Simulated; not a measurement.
# Mo2S4O: the cost of one run

Program: an electronic-structure code. Level of theory: DFT PBE, scalar-relativistic, plane waves, PAW. These are calculated values, not measurements.

The COD entry's cell or inner coordinates are ideal or old and differ from later refinements, so a difference from it is no clean test against experiment.

27 further runs of the same task are left out: 27 set aside as unsound or not needed. Runs told in other sessions of the task aren't counted.

## (1) The starting structure

Symmetry: P1, No. 1, triclinic system. The conventional cell has a = 3.193 Å, b = 6.979 Å, c = 21.764 Å, α = 90.00°, β = 90.00°, γ = 103.22°. Around S (site symmetry 1) lie 2 Mo at 2.43 Å. Mo (site symmetry 1) is surrounded by 5 S at 2.38 to 2.43 Å. S (site symmetry 1) has 3 Mo at 2.27 to 2.43 Å in its first shell of neighbours. Around S (site symmetry 1) lie 3 Mo at 2.38 to 2.40 Å. Around Mo (site symmetry 1) lie 5 S at 2.27 to 2.40 Å. S (site symmetry 1) has 1 O at 1.77 Å and 2 Mo at 2.36 Å in its first shell of neighbours. Around O (site symmetry 1) lie 1 S at 1.77 Å.

As a file:

```cif
data_structure
_symmetry_space_group_name_H-M 'P 1'
_symmetry_Int_Tables_number 1
_cell_length_a 3.1926
_cell_length_b 6.9786
_cell_length_c 21.7643
_cell_angle_alpha 90.000
_cell_angle_beta 90.000
_cell_angle_gamma 103.223
_cell_volume 472.04
loop_
_atom_site_label
_atom_site_type_symbol
_atom_site_fract_x
_atom_site_fract_y
_atom_site_fract_z
_atom_site_occupancy
S1 S 0.90289 0.80578 0.18379 1
Mo1 Mo 0.52761 0.05521 0.21587 1
S2 S 0.15232 0.30464 0.24795 1
S3 S 0.42663 0.85289 0.30499 1
Mo2 Mo 0.05148 0.10252 0.33078 1
S4 S 0.60660 0.21304 0.40269 1
O1 O 0.85660 0.46304 0.38891 1
```

This is the geometry of the first run shown, built on a cell relaxed beforehand with the same method.

## (2) What is varied

Atoms count from 1 in the order of the input.

O is moved along a line over the surface and along the normal, above a rigid substrate.

The axes are (1) position of O7 along the diagonal of the surface cell, from above S6: 8 values from 0.00 to 6.11 Å, periodic; (2) height of O7 above the plane of S6: 8 values from −0.30 to 3.47 Å.

Nothing else is relaxed. Points are written as (first, second).

## (3) Grid point (1.74 Å, −0.30 Å)

A dipole layer in the vacuum cancels the field that periodic copies would set up if the slab's two faces differ.

File input.yaml:

```yaml
crystal:
  lattice:
    - [3.1925845544, 0.0, 0.0]
    - [-1.5962922772, 6.7935280079, 0.0]
    - [0.0, 0.0, 21.7642745314]
  atoms:
    - { symbol: S, position: [0.902891696, 0.805783392, 0.1837874262] }
    - { symbol: Mo, position: [0.5276060385, 0.055212077, 0.2158673382] }
    - { symbol: S, position: [0.1523203809, 0.3046407619, 0.2479472502] }
    - { symbol: S, position: [0.4266283358, 0.8528921034, 0.3049888882] }
    - { symbol: Mo, position: [0.0514810311, 0.1025175806, 0.3307824578] }
    - { symbol: S, position: [0.6065987334, 0.2130360192, 0.4026908647] }
    - { symbol: O, position: [0.8565987334, 0.4630360192, 0.3889068078], spin: 2.0 }
basis:
  ecutwfc: 420
kpoints:
  mp_grid: { grid: [9, 4, 1] }
hamiltonian:
  xc: pbe
  pseudopotentials: { kind: paw, paw: { folder: soft_1 } }
scf:
  occupations: { method: gaussian, width: 0.1 }
output:
  forces: true
  eigenvalues: true
  populations: true
magnetization:
  spin_polarized: true
efield:
  axis: 3
  dipole_correction: true
  ramp_width: 0.04
```

Started as:

```console
$ dft run input.yaml --threads 1 --pin off --max-ram 3072MiB --backend cpu --events-out ev --progress --plain --runs-dir out
```

Q: Estimate wall time and peak memory on 1 thread of Intel Xeon 6975P-C (Granite Rapids), shared host.

About 65 s, with a peak of 0.91 GiB.
